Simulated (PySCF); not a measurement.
# H2Se2: levels of theory compared

Wanted: a comparison of 6 runs (M06-2X/STO-3G, SVWN5/STO-3G, r2SCAN/STO-3G, wB97X-V/STO-3G, MP2/STO-3G, CISD/STO-3G) of H2Se2. 

The calculation is run with PySCF 2.14.0.

2 further runs of the same task are left out: 2 set aside as unsound or not needed.

### 1 Starting point

H2Se2 has 4 atoms, charge 0, and is taken as a singlet. Geometry: a GFN2-xTB relaxation, a rough one for these elements and not checked as a minimum.

Bond lengths: Se1–Se2 2.277 Å, Se1–H3 1.458 Å, Se2–H4 1.458 Å. Angles: Se1–Se2–H4 97.5°, Se2–Se1–H3 97.5°.

### 2 The energy at M06-2X/STO-3G (run 1)

Contents of input.py:

```python
from pyscf import gto, dft

system = gto.M(
    atom='''
Se      -0.981300      -0.330470      -0.689270
Se       1.180770      -0.391040       0.023760
H       -1.108110       1.118040      -0.790590
H        0.908650      -0.396530       1.456110
''',
    max_memory=1860,
    basis='sto-3g',
    verbose=3,
    charge=0,
)

mf = dft.RKS(system)
mf.xc = 'm06-2x'
mf.grids.level = 5
mf.conv_tol = 1e-10
mf.kernel()
if not mf.converged:
    mf = mf.newton().run(mf.mo_coeff, mf.mo_occ)

etot = mf.e_tot
print('E = %.10f Eh' % etot)
```

Command:

```console
$ OMP_NUM_THREADS=1 python input.py
```

What it wrote:

```text
converged SCF energy = -4750.96756459161
E = -4750.9675645916 Eh
```

Run time: 5.7 s. Hardware: 1 thread of Arm Neoverse V1, shared host; peak memory 0.27 GiB.

### 3 A single-point energy at SVWN5/STO-3G (run 2)

Contents of mol.xyz:

```xyz
4

Se    -0.981300    -0.330470    -0.689270
Se     1.180770    -0.391040     0.023760
H     -1.108110     1.118040    -0.790590
H      0.908650    -0.396530     1.456110
```

Contents of input.py:

```python
from pyscf import gto, dft

molecule = gto.Mole()
molecule.atom = 'mol.xyz'
molecule.verbose = 3
molecule.max_memory = 1860
molecule.spin = 0
molecule.basis = 'sto-3g'
molecule.build()

mf = dft.RKS(molecule, xc='svwn')
mf.conv_tol = 1e-10
mf.grids.level = 5
mf.kernel()
if not mf.converged:
    mf = mf.newton().run(mf.mo_coeff, mf.mo_occ)

energy = mf.e_tot
print('E(%s) = %.9f' % ('SVWN5', energy))
```

Command:

```console
$ OMP_NUM_THREADS=1 python input.py
```

What it wrote:

```text
converged SCF energy = -4743.66336630043
E(SVWN5) = -4743.663366300
```

Wall time 2.6 s (1 thread of Arm Neoverse V1, shared host); peak memory 0.17 GiB.

Runs 3 to 5 aren't shown in full; the table further down has their settings and results.

### 4 A single-point energy at CISD/STO-3G (run 6)

Contents of calc.py:

```python
from pyscf import gto, scf, ci

system = gto.Mole()
system.atom = '''
Se      -0.981300      -0.330470      -0.689270
Se       1.180770      -0.391040       0.023760
H       -1.108110       1.118040      -0.790590
H        0.908650      -0.396530       1.456110
'''
system.max_memory = 1860
system.spin = 0
system.basis = 'sto-3g'
system.verbose = 4
system.build()

mf = scf.RHF(system)
mf.conv_tol = 1e-10
mf.kernel()
if not mf.converged:
    mf = mf.newton().run(mf.mo_coeff, mf.mo_occ)

cisd = ci.CISD(mf, frozen=18)
cisd.kernel()
energy = cisd.e_tot
print('E(%s) = %.9f' % ('CISD', energy))
```

Command:

```console
$ OMP_NUM_THREADS=1 python calc.py
```

What it wrote:

```text
PySCF version 2.14.0

[INPUT] num. atoms = 4
[INPUT] num. electrons = 70
[INPUT] charge = 0
[INPUT] spin (= nelec alpha-beta = 2S) = 0
[INPUT] symmetry False subgroup None
[INPUT] Mole.unit = angstrom
[INPUT] Symbol           X                Y                Z      unit          X                Y                Z       unit  Magmom
[INPUT]  1 Se    -0.981300000000  -0.330470000000  -0.689270000000 AA   -1.854388246036  -0.624497792385  -1.302531525879 Bohr   0.0
[INPUT]  2 Se     1.180770000000  -0.391040000000   0.023760000000 AA    2.231331916103  -0.738958503750   0.044899892720 Bohr   0.0
[INPUT]  3 H     -1.108110000000   1.118040000000  -0.790590000000 AA   -2.094024415892   2.112789396309  -1.493998576820 Bohr   0.0
[INPUT]  4 H      0.908650000000  -0.396530000000   1.456110000000 AA    1.717099643086  -0.749333100174   2.751649107240 Bohr   0.0

nuclear repulsion = 306.029450200051
number of shells = 18
number of NR pGTOs = 114
number of NR cGTOs = 38
basis = sto-3g
ecp = {}

******** <class 'pyscf.scf.hf.RHF'> ********
method = RHF
initial guess = minao
damping factor = 0
level_shift factor = 0
DIIS = <class 'pyscf.scf.diis.CDIIS'>
diis_start_cycle = 1
diis_space = 8
diis_damp = 0
SCF conv_tol = 1e-10
SCF conv_tol_grad = None
SCF max_cycles = 50
direct_scf = True
direct_scf_tol = 1e-13
Set gradient conv threshold to 1e-05
Initial guess from minao.
init E= -4741.39063723715
  HOMO = -0.587884123112768  LUMO = -0.292315773663674  gap/eV = 8.04282
cycle= 1 E= -4748.20352652183  delta_E= -6.81  |g|= 0.385  |ddm|= 2.56
  HOMO = -0.242856596068408  LUMO = 0.295624776322983  gap/eV = 14.65282
cycle= 2 E= -4748.27135886312  delta_E= -0.0678  |g|= 0.0266  |ddm|= 0.778
  HOMO = -0.281989528956996  LUMO = 0.252281889175749  gap/eV = 14.53827
cycle= 3 E= -4748.27174935543  delta_E= -0.00039  |g|= 0.00429  |ddm|= 0.0498
  HOMO = -0.28210360940082  LUMO = 0.252136206282137  gap/eV = 14.53741
cycle= 4 E= -4748.27176279131  delta_E= -1.34e-05  |g|= 0.000558  |ddm|= 0.0125
  HOMO = -0.282068297504695  LUMO = 0.252227203621032  gap/eV = 14.53892
cycle= 5 E= -4748.27176311946  delta_E= -3.28e-07  |g|= 9.06e-05  |ddm|= 0.00232
  HOMO = -0.282075272783009  LUMO = 0.252224479388459  gap/eV = 14.53904
cycle= 6 E= -4748.27176312816  delta_E= -8.7e-09  |g|= 7.99e-06  |ddm|= 0.000422
  HOMO = -0.282075533712828  LUMO = 0.252224038490195  gap/eV = 14.53903
cycle= 7 E= -4748.27176312821  delta_E= -5.18e-11  |g|= 1.1e-06  |ddm|= 3.53e-05
  HOMO = -0.282075411840472  LUMO = 0.252224084700229  gap/eV = 14.53903
Extra cycle  E= -4748.27176312821  delta_E= -9.09e-13  |g|= 4.06e-07  |ddm|= 3.65e-06
converged SCF energy = -4748.27176312821

******** <class 'pyscf.ci.cisd.RCISD'> ********
CISD nocc = 17, nmo = 20
frozen orbitals 18
max_cycle = 50
direct = 0
conv_tol = 1e-09
max_cycle = 50
max_space = 12
lindep = 0
nroots = 1
Init t2, MP2 energy = -0.0401827670666641
RCISD converged
E(RCISD) = -4748.328737319492  E_corr = -0.0569741912793297
E(CISD) = -4748.328737319
```

Run time: 0.85 s. Hardware: 1 thread of Arm Neoverse V1, shared host; peak memory 0.11 GiB.

### 5 Overview of the runs

```tsv
run	level	nlc grid	integration grid	energy (Eh)	dipole moment (D) of the reference	HOMO energy (eV)	LUMO energy (eV)	wall time
1	M06-2X/STO-3G	–	5	-4750.967565	1.58	-5.88	3.31	5.7 s
2	SVWN5/STO-3G	–	5	-4743.663366	1.73	-3.27	1.42	2.6 s
3	r2SCAN/STO-3G	–	5	-4751.110735	1.61	-3.67	1.66	6.3 s
4	wB97X-V/STO-3G	1	5	-4750.627770	1.62	-7.16	4.89	19 s
5	MP2/STO-3G	–	–	-4748.311946	1.63	-7.68	6.86	0.91 s
6	CISD/STO-3G	–	–	-4748.328737	1.63	-7.68	6.86	0.85 s
```

### 6 Summary of results

```
                                           quantity           value
                                run 6: total energy  -4748.32874 Eh
        run 6: dipole moment (Hartree–Fock density)          1.63 D
         run 6: HOMO energy (Hartree–Fock orbitals)        -7.68 eV
         run 6: LUMO energy (Hartree–Fock orbitals)         6.86 eV
       run 6: HOMO–LUMO gap (Hartree–Fock orbitals)        14.54 eV
run 6: correlation energy (18 core orbitals frozen)       -57.0 mEh
```

What this shows: Over runs 1, 2, 3, 4 the dipole moment (its size) runs from 1.58 D (M06-2X/STO-3G) to 1.73 D (SVWN5/STO-3G). Over runs 1, 2, 3, 4 the HOMO–LUMO gap runs from 4.69 eV (SVWN5/STO-3G) to 12.05 eV (wB97X-V/STO-3G). Totals of different functionals can't be ranked against each other. In runs 1, 2, 3, 4, 5, 6 the basis is minimal, so the values are rough. All runs together took 35 s, the longest 19 s.
